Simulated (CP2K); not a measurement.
**GFN1-xTB run of BP2H4F (SMILES FB(P)P)**

Aim: the energy difference between two shapes of BP2H4F at GFN1-xTB, from 2 runs. 

The results are computed with CP2K 2026.2.

3 further runs of the same task are left out: 1 that didn't finish, 2 set aside as unsound or not needed.

### 1 The structure to begin with

BP2H4F: 8 atoms, total charge 0, spin state singlet. As SMILES, `FB(P)P`. The shape is that of a GFN2-xTB optimisation. This is one conformer, not always the lowest.

Bond lengths: F1–B2 1.324 Å, B2–P3 1.904 Å, B2–P4 1.904 Å, P3–H5 1.382 Å, P3–H6 1.382 Å, P4–H7 1.381 Å, P4–H8 1.380 Å. Angles: F1–B2–P3 117.1°, F1–B2–P4 117.0°, P3–B2–P4 124.7°, B2–P3–H5 98.6°, B2–P3–H6 97.1°, B2–P4–H7 98.6°, B2–P4–H8 97.2°, H5–P3–H6 95.0°, H7–P4–H8 95.0°.

### 2 Energy and gradient at GFN1-xTB

qs.inp reads:

```
&GLOBAL
 PROJECT qs
 RUN_TYPE ENERGY_FORCE
 PRINT_LEVEL MEDIUM
&END GLOBAL

&FORCE_EVAL
 METHOD Quickstep
 &DFT
  CHARGE 0
  MULTIPLICITY 1
  &QS
   METHOD XTB
   EPS_DEFAULT 1.0E-10
   &XTB
    GFN_TYPE 1
    CHECK_ATOMIC_CHARGES F
   &END XTB
  &END QS
  &POISSON
   PERIODIC NONE
   POISSON_SOLVER ANALYTIC
  &END POISSON
  &SCF
   SCF_GUESS ATOMIC
   EPS_SCF 1.0E-06
   MAX_SCF 100
   ADDED_MOS 2
   &DIAGONALIZATION
    ALGORITHM STANDARD
   &END DIAGONALIZATION
   &MIXING
    METHOD DIRECT_P_MIXING
    ALPHA 0.4
   &END MIXING
   &SMEAR ON
    METHOD FERMI_DIRAC
    ELECTRONIC_TEMPERATURE [K] 300
   &END SMEAR
  &END SCF
  &PRINT
   &MOMENTS
    PERIODIC F
    REFERENCE COM
    MAX_MOMENT 1
   &END MOMENTS
   &MO ON
    ENERGIES T
    OCCUPATION_NUMBERS T
    NDIGITS 6
    &EACH
     QS_SCF 0
    &END EACH
    ADD_LAST NUMERIC
   &END MO
   &HIRSHFELD OFF
   &END HIRSHFELD
  &END PRINT
 &END DFT
 &SUBSYS
  &CELL
   ABC [angstrom] 10.1 12.4 11.2
   PERIODIC NONE
  &END CELL
  &COORD
   F      0.663340    -0.516750     1.721110
   B      0.398890    -0.219700     0.458380
   P      0.965460     1.487550    -0.166700
   P     -0.185310    -1.644210    -0.661790
   H     -0.098720     1.764270    -1.003520
   H      0.480510     2.228270     0.894030
   H     -1.086750    -0.941410    -1.436960
   H     -1.137410    -2.158010     0.195460
  &END COORD
  &TOPOLOGY
   &CENTER_COORDINATES
   &END CENTER_COORDINATES
  &END TOPOLOGY
 &END SUBSYS
 &PRINT
  &FORCES ON
  &END FORCES
 &END PRINT
&END FORCE_EVAL
```

Launch:

```console
OMP_NUM_THREADS=1 cp2k.psmp -i qs.inp -o qs.out
```

Standard output:

```text
CP2K| version string:                                       CP2K version 2026.2
[...]
 GLOBAL| Method name                                                        CP2K
[...]
 GLOBAL| Run type                                                   ENERGY_FORCE
[...]
                             - Atoms:                                          8
[...]
                             - Spherical basis functions:                     34
[...]
 Number of electrons:                                                         24
[...]
     1 P_Mix/Diag. 0.40E+00    0.0     0.40095186       -13.9474113577 -1.39E+01
[...]
    12 DIIS/Diag.  0.13E-05    0.0     0.00000078       -13.9904769065  8.92E-13
  *** SCF run converged in    12 steps ***
[...]
  Fermi energy:                                                -0.29470017924584
[...]
 TB_DIPOLE| Moment [Debye]         -0.81326511       0.50005037      -1.28267525
 TB_DIPOLE| Derivative [a.u.]       0.00000000       0.00000000       0.00000000
[...]
 ENERGY| Total FORCE_EVAL ( QS ) energy [hartree]            -13.990476906537051
 FORCES| Atomic forces [hartree/bohr]
 FORCES|   Atom     x               y               z               |f|
 FORCES|      1  5.58980270E-03 -4.85404013E-03  1.77078394E-02   1.91931023E-02
 FORCES|      2 -1.24026152E-02  7.61792387E-03 -1.90669369E-02   2.39876158E-02
 FORCES|      3  1.14406862E-02  3.50673500E-03 -1.99981594E-04   1.19677267E-02
 FORCES|      4  7.08891646E-03 -9.74269006E-03 -2.47652237E-03   1.23006467E-02
 FORCES|      5 -4.13429396E-03 -1.06334721E-03 -5.28503526E-04   4.30144276E-03
 FORCES|      6 -2.02989206E-03  1.25815472E-03  2.21975937E-03   3.26048259E-03
 FORCES|      7 -2.61936102E-03  3.67444651E-03  5.52870470E-05   4.51283348E-03
 FORCES|      8 -2.93324311E-03 -3.97182696E-04  2.28905855E-03   3.74185225E-03
 FORCES| Sum    -2.89265140E-16  1.84856470E-17  7.71951947E-17
 FORCES| Total atomic force                                       2.99958561E-16
[...]
```

It took 1.2 s on 1 thread of Intel Xeon Platinum 8488C (Sapphire Rapids), shared host; peak memory 0.2 GiB.

### 3 The distorted shape at the same level

mol.inp reads:

```
&GLOBAL
  PROJECT mol
  RUN_TYPE ENERGY_FORCE
  PRINT_LEVEL MEDIUM
&END GLOBAL
&FORCE_EVAL
  METHOD QUICKSTEP
  &DFT
    &QS
      METHOD XTB
      EPS_DEFAULT 1.0E-10
      &XTB
        GFN_TYPE 1
        CHECK_ATOMIC_CHARGES F
      &END XTB
    &END QS
    &POISSON
      PERIODIC NONE
      POISSON_SOLVER ANALYTIC
    &END POISSON
    &SCF
      SCF_GUESS ATOMIC
      EPS_SCF 1.0E-06
      MAX_SCF 100
      ADDED_MOS 2
      &DIAGONALIZATION
        ALGORITHM STANDARD
      &END DIAGONALIZATION
      &MIXING
        METHOD DIRECT_P_MIXING
        ALPHA 0.4
      &END MIXING
      &SMEAR ON
        METHOD FERMI_DIRAC
        ELECTRONIC_TEMPERATURE [K] 300
      &END SMEAR
    &END SCF
    &PRINT
      &MOMENTS
        PERIODIC F
        REFERENCE COM
        MAX_MOMENT 1
      &END MOMENTS
      &MO ON
        ENERGIES T
        OCCUPATION_NUMBERS T
        NDIGITS 6
        &EACH
          QS_SCF 0
        &END EACH
        ADD_LAST NUMERIC
      &END MO
      &HIRSHFELD OFF
      &END HIRSHFELD
    &END PRINT
  &END DFT
  &SUBSYS
    &CELL
      ABC 10.1 12.4 11.2
      PERIODIC NONE
    &END CELL
    &COORD
      F      0.683111    -0.496746     1.740306
      B      0.397456    -0.202050     0.430847
      P      0.945352     1.495877    -0.185965
      P     -0.204170    -1.642190    -0.667854
      H     -0.101538     1.739051    -0.989623
      H      0.461015     2.236026     0.884342
      H     -1.103820    -0.953507    -1.451539
      H     -1.144259    -2.145750     0.208702
    &END COORD
    &TOPOLOGY
      &CENTER_COORDINATES
      &END CENTER_COORDINATES
    &END TOPOLOGY
  &END SUBSYS
  &PRINT
    &FORCES ON
    &END FORCES
  &END PRINT
&END FORCE_EVAL
```

Launch:

```console
OMP_NUM_THREADS=1 cp2k.psmp -i mol.inp -o mol.out
```

Standard output:

```text
CP2K| version string:                                       CP2K version 2026.2
[...]
 GLOBAL| Method name                                                        CP2K
[...]
 GLOBAL| Run type                                                   ENERGY_FORCE
[...]
                             - Atoms:                                          8
[...]
                             - Spherical basis functions:                     34
[...]
 Number of electrons:                                                         24
[...]
     1 P_Mix/Diag. 0.40E+00    0.0     0.40101680       -13.9431188589 -1.39E+01
[...]
    12 DIIS/Diag.  0.51E-06    0.0     0.00000048       -13.9897007345 -1.46E-12
  *** SCF run converged in    12 steps ***
[...]
  Fermi energy:                                                -0.29963278499377
[...]
 TB_DIPOLE| Moment [Debye]         -0.92971820       0.58141205      -1.56133075
 TB_DIPOLE| Derivative [a.u.]       0.00000000       0.00000000       0.00000000
[...]
 ENERGY| Total FORCE_EVAL ( QS ) energy [hartree]            -13.989700734536598
 FORCES| Atomic forces [hartree/bohr]
 FORCES|   Atom     x               y               z               |f|
 FORCES|      1 -9.82383712E-04  1.05489726E-03 -1.24165409E-02   1.24999350E-02
 FORCES|      2 -8.20507474E-03 -3.20704972E-03  9.97725264E-03   1.33099207E-02
 FORCES|      3  2.40561363E-02  4.55539535E-03  1.15593623E-02   2.70752319E-02
 FORCES|      4  1.01698209E-02 -9.57254237E-03  7.82801100E-04   1.39882666E-02
 FORCES|      5 -1.75165064E-02  2.99098374E-03 -1.14555749E-02   2.11424732E-02
 FORCES|      6 -6.25004457E-04 -6.09950214E-04 -3.07049716E-04   9.25715595E-04
 FORCES|      7 -3.80421855E-03  4.72773979E-03  7.70944864E-05   6.06873511E-03
 FORCES|      8 -3.09276938E-03  6.05261749E-05  1.78265493E-03   3.57025832E-03
 FORCES| Sum     3.11382864E-16 -8.78949149E-17  8.28330460E-17
 FORCES| Total atomic force                                       3.33985206E-16
[...]
```

It took 1.3 s on 1 thread of Intel Xeon Platinum 8488C (Sapphire Rapids), shared host; peak memory 0.19 GiB.

### 4 What came out

At GFN1-xTB:

| quantity | value |
| --- | --- |
| first shape: total energy | -13.99048 Eh |
| first shape: dipole moment (from atomic charges alone) | 1.60 D |
| first shape: HOMO energy | -10.53 eV |
| first shape: LUMO energy | -7.12 eV |
| first shape: HOMO–LUMO gap | 3.40 eV |
| first shape: dispersion energy | -7.20 kJ/mol |
| first shape: largest force on an atom | 1.233 eV/Å |
| distorted shape: total energy | -13.98970 Eh |
| distorted shape: dipole moment (from atomic charges alone) | 1.91 D |
| distorted shape: HOMO energy | -10.61 eV |
| distorted shape: LUMO energy | -7.26 eV |
| distorted shape: HOMO–LUMO gap | 3.35 eV |
| distorted shape: dispersion energy | -7.20 kJ/mol |
| distorted shape: largest force on an atom | 1.392 eV/Å |
| energy change with the atoms displaced | 0.021 eV |

What this shows: With the atoms displaced the energy rises by 0.02 eV (0.5 kcal/mol). The first shape isn't relaxed at this level, so the change isn't measured from a minimum. The largest force (first shape) is 1.23 eV/Å: the shape isn't a stationary point for this species at this level. The dipole (first shape) comes from point charges on the atoms alone, without atomic dipoles, so it is partial. The dipole (distorted shape) comes from point charges on the atoms alone, without atomic dipoles, so it is partial.
